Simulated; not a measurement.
**AlOs: how the settings move a single-point run**

How sensitive is a single-point run of AlOs to its settings? A reference run comes first, then one run with altered input.

Computed with an electronic-structure code (reference: DFT, LDA, all-electron LAPW, scalar-relativistic, unless a step's input says otherwise).

## Step 1: The system as given

Symmetry: Pm-3m, No. 221, cubic system. The conventional cell has a = 2.998 Å, b = 2.998 Å, c = 2.998 Å, α = 90.00°, β = 90.00°, γ = 90.00°. Al (site symmetry m-3m) has 8 Os at 2.60 Å in its first shell of neighbours. Os (site symmetry m-3m) is surrounded by 8 Al at 2.60 Å.

Coordinates:

```cif
data_structure
_symmetry_space_group_name_H-M 'Pm-3m'
_symmetry_Int_Tables_number 221
_cell_length_a 2.9979
_cell_length_b 2.9979
_cell_length_c 2.9979
_cell_angle_alpha 90.000
_cell_angle_beta 90.000
_cell_angle_gamma 90.000
_cell_volume 26.94
loop_
_atom_site_label
_atom_site_type_symbol
_atom_site_symmetry_multiplicity
_atom_site_Wyckoff_symbol
_atom_site_fract_x
_atom_site_fract_y
_atom_site_fract_z
_atom_site_occupancy
Al1 Al 1 a 0.00000 0.00000 0.00000 1
Os1 Os 1 b 0.50000 0.50000 0.50000 1
```

## Step 2: Baseline

input.yaml reads:

```yaml
crystal:
  lattice:
    - [2.99791198, 0.0, 0.0]
    - [0.0, 2.99791198, 0.0]
    - [0.0, 0.0, 2.99791198]
  atoms:
    - { symbol: Al, position: [0.0, 0.0, 0.0] }
    - { symbol: Os, position: [0.5, 0.5, 0.5] }
kpoints:
  mp_grid: { grid: [10, 10, 10] }
scf:
  occupations: { method: fermi_dirac, width: 0.05 }
hamiltonian:
  xc: lda
  pseudopotentials: { kind: all_electron, lapw: { basis_error: 0.001 } }
output:
  forces: true
  stress: true
  eigenvalues: true
  populations: true
```

Launch:

```console
$ dft run input.yaml --threads 1 --pin off --max-ram 2048MiB --backend cpu --events-out ev --progress --plain --runs-dir out
```

## Step 3: Variant: occupations.method gaussian, occupations.width 0.2, scf.algorithm density_mixing, xc r2scan

Edit input.yaml of step 2 so:

```diff
@@ -11,5 +11,6 @@
 scf:
-  occupations: { method: fermi_dirac, width: 0.05 }
+  occupations: { method: gaussian, width: 0.2 }
+  algorithm: density_mixing
 hamiltonian:
-  xc: lda
+  xc: r2scan
   pseudopotentials: { kind: all_electron, lapw: { basis_error: 0.001 } }
```

What does the calculation give? Wanted: for each run, ending; energy change; pressure; gap; force.

As calculated:

```csv
run,ending,energy change,pressure (GPa),gap (eV),force (eV/Å),cycles,time
reference,converged,-,-6.3,0.00,0.00,10,16 s
"1: occupations.method gaussian, occupations.width 0.2, scf.algorithm density_mixing, xc r2scan",converged,not comparable,0.0,0.00,0.00,10,21 s
```

Residual by cycle in the longest SCF loop of each run; runs are numbered as in the table. The quantity is the density residual dr2, in eV.

```csv
cycle,reference,run 1
1,0.0988,0.133
2,0.118,0.11
3,0.0324,0.0128
4,0.0102,0.0114
5,5.3e-4,3.2e-4
6,5.4e-5,7.2e-5
7,1.8e-5,1.2e-5
8,9.4e-7,1.3e-6
9,1.1e-7,1.9e-7
10,1.7e-9,9.1e-9
```

**Reading.** A change of functional puts the total energy on another scale; the pressure goes from -6.3 to 0.0 GPa. The smearing changed too.

Cost: of two timed runs behind this (inputs of 2 atoms), the shorter took 16 s of wall time and the longer 21 s, on one thread of Arm Neoverse V1. The hosts were shared, and the program was a development build.
